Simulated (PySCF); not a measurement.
# CH2Br2 (dibromomethane): levels of theory compared

Aim: a comparison of 6 runs (B3LYP/def2-SVPD, BHLYP/def2-SVPD, M06-2X/def2-SVPD, PBE/def2-SVPD, TPSS/def2-SVPD, CCSD(T)/def2-SVPD) of CH2Br2 (dibromomethane). 

Program for the calculation: PySCF 2.14.0.

### Step 1. The system as given

The species is CH2Br2 (5 atoms), meant as a singlet with charge 0. As SMILES, `BrCBr`. The shape is that of a PBE0-D4/def2-TZVP optimisation.

Bond lengths: Br1–C2 1.922 Å, C2–Br3 1.922 Å, C2–H4 1.084 Å, C2–H5 1.084 Å. Angles: Br1–C2–Br3 113.8°, Br1–C2–H4 107.8°, Br1–C2–H5 107.8°, Br3–C2–H4 107.8°, Br3–C2–H5 107.8°, H4–C2–H5 112.1°.

### Step 2. The energy at B3LYP/def2-SVPD (run 1)

job.py

```python
# BrCBr
from pyscf import gto, dft

molecule = gto.M(
    atom='''
Br    -1.100520    -1.650373     2.835194
C     -0.198516     0.234458    -0.136004
Br     3.049073    -0.650330    -1.501066
H     -0.143298     2.217253     0.374241
H     -1.606740    -0.150989    -1.572384
''',
    charge=0,
    spin=0,
    unit='bohr',
    max_memory=1860,
    basis='def2-svpd',
    verbose=4,
)

myscf = dft.RKS(molecule, xc='b3lyp')
myscf.conv_tol = 1e-10
myscf.grids.level = 5
myscf.kernel()
if not myscf.converged:
    myscf = myscf.newton().run(myscf.mo_coeff, myscf.mo_occ)

e_final = myscf.e_tot
print('E = %.10f Eh' % e_final)
```

Started as:

```bash
$ OMP_NUM_THREADS=1 python job.py
```

The log of the run:

```text
PySCF version 2.14.0

[... 71 lines left out ...]
converged SCF energy = -5187.02353731657
E = -5187.0235373166 Eh
```

Run time: 22 s. Hardware: 1 thread of Arm Neoverse V1, shared host; peak memory 0.67 GiB.

### Step 3. A single-point energy at BHLYP/def2-SVPD (run 2)

calc.py

```python
# BrCBr
from pyscf import gto, dft

mol = gto.Mole()
mol.atom = '''
Br      -0.582370      -0.873340       1.500320
C       -0.105050       0.124070      -0.071970
Br       1.613500      -0.344140      -0.794330
H       -0.075830       1.173320       0.198040
H       -0.850250      -0.079900      -0.832070
'''
mol.verbose = 3
mol.max_memory = 1860
mol.basis = 'def2-svpd'
mol.charge = 0
mol.build()

mf = dft.RKS(mol, xc='bhandhlyp')
mf.conv_tol = 1e-10
mf.grids.level = 5
mf.kernel()
if not mf.converged:
    mf = mf.newton().run(mf.mo_coeff, mf.mo_occ)

e_final = mf.e_tot
print('Final energy', e_final)
```

Started as:

```bash
$ OMP_NUM_THREADS=1 python calc.py
```

The log of the run:

```text
converged SCF energy = -5186.91912871955
Final energy -5186.919128719551
```

Wall time 23 s (1 thread of Arm Neoverse V1, shared host); peak memory 0.67 GiB.

Runs 3 to 4 aren't shown in full; the table further down has their settings and results.

### Step 4. The energy at TPSS/def2-SVPD (run 5)

job.py

```python
from pyscf import gto, dft

mol = gto.Mole()
mol.atom = [
    ('Br', (-0.582370, -0.873340, 1.500320)),
    ('C', (-0.105050, 0.124070, -0.071970)),
    ('Br', (1.613500, -0.344140, -0.794330)),
    ('H', (-0.075830, 1.173320, 0.198040)),
    ('H', (-0.850250, -0.079900, -0.832070)),
]
mol.basis = 'def2-svpd'
mol.spin = 0
mol.max_memory = 1860
mol.verbose = 4
mol.build()

myscf = dft.RKS(mol)
myscf.xc = 'tpss'
myscf.grids.level = 5
myscf.conv_tol = 1e-10
myscf.kernel()
if not myscf.converged:
    myscf = myscf.newton().run(myscf.mo_coeff, myscf.mo_occ)

e_tot = myscf.e_tot
print('E = %.10f Eh' % e_tot)
```

Started as:

```bash
$ OMP_NUM_THREADS=1 python job.py
```

The log of the run:

```text
PySCF version 2.14.0

[... 74 lines left out ...]
converged SCF energy = -5186.80223579786
E = -5186.8022357979 Eh
```

It took 44 s on 1 thread of Arm Neoverse V1, shared host; peak memory 0.67 GiB.

### Step 5. A single-point energy at CCSD(T)/def2-SVPD (run 6)

calc.py

```python
# BrCBr
from pyscf import gto, cc

mol = gto.M(
    atom='''
Br  -0.582370  -0.873340   1.500320
C   -0.105050   0.124070  -0.071970
Br   1.613500  -0.344140  -0.794330
H   -0.075830   1.173320   0.198040
H   -0.850250  -0.079900  -0.832070
''',
    verbose=4,
    charge=0,
    basis='def2-svpd',
    max_memory=1860,
    spin=0,
)

mf = mol.RHF()
mf.conv_tol = 1e-10
mf.kernel()
if not mf.converged:
    mf = mf.newton().run(mf.mo_coeff, mf.mo_occ)

mycc = cc.CCSD(mf, frozen=19)
mycc.kernel()
e_t = mycc.ccsd_t()
energy = mycc.e_tot + e_t
print('E(%s) = %.9f' % ('CCSD(T)', energy))
```

Started as:

```bash
$ OMP_NUM_THREADS=1 python calc.py
```

The log of the run:

```text
PySCF version 2.14.0

[... 61 lines left out ...]
converged SCF energy = -5183.20000372808
[... 12 lines left out ...]
Init t2, MP2 energy = -5183.82756017004  E_corr(MP2) -0.627556441960435
[... 12 lines left out ...]
CCSD converged
[... 2 lines left out ...]
E(CCSD(T)) = -5183.859917305
```

Wall time 3.3 min (1 thread of Arm Neoverse V1, shared host); peak memory 1 GiB.

### Step 6. All runs side by side

```
run              level  integration grid  frozen core orbitals   energy (Eh)  dipole moment (D) of the reference  HOMO energy (eV)  LUMO energy (eV)  wall time
  1    B3LYP/def2-SVPD                 5                     –  -5187.023537                                1.43             -7.96             -1.42       22 s
  2    BHLYP/def2-SVPD                 5                     –  -5186.919129                                1.51             -9.33             -0.24       23 s
  3   M06-2X/def2-SVPD                 5                     –  -5187.027745                                1.52             -9.42             -0.42       44 s
  4      PBE/def2-SVPD                 5                     –  -5186.143318                                1.38             -6.97             -2.10       21 s
  5     TPSS/def2-SVPD                 5                     –  -5186.802236                                1.43             -7.08             -1.99       44 s
  6  CCSD(T)/def2-SVPD                 –                    19  -5183.859917                                1.65            -11.10              1.74    3.3 min
```

### Step 7. Results

| quantity | value |
| --- | --- |
| run 6: total energy | -5183.85992 Eh |
| run 6: dipole moment (Hartree–Fock density) | 1.65 D |
| run 6: HOMO energy (Hartree–Fock orbitals) | -11.10 eV |
| run 6: LUMO energy (Hartree–Fock orbitals) | 1.74 eV |
| run 6: HOMO–LUMO gap (Hartree–Fock orbitals) | 12.85 eV |
| run 6: correlation energy (19 core orbitals frozen) | -659.9 mEh |
| run 6: (T) correction | -18.47 mEh |
| run 6: T1 diagnostic | 0.007 |

What this shows: Over runs 1, 2, 3, 4, 5 the dipole moment (its size) runs from 1.38 D (PBE/def2-SVPD) to 1.52 D (M06-2X/def2-SVPD). Over runs 1, 2, 3, 4, 5 the HOMO–LUMO gap runs from 4.88 eV (PBE/def2-SVPD) to 9.09 eV (BHLYP/def2-SVPD). Totals of different functionals can't be ranked against each other. All runs together took 5.9 min, the longest 3.3 min.
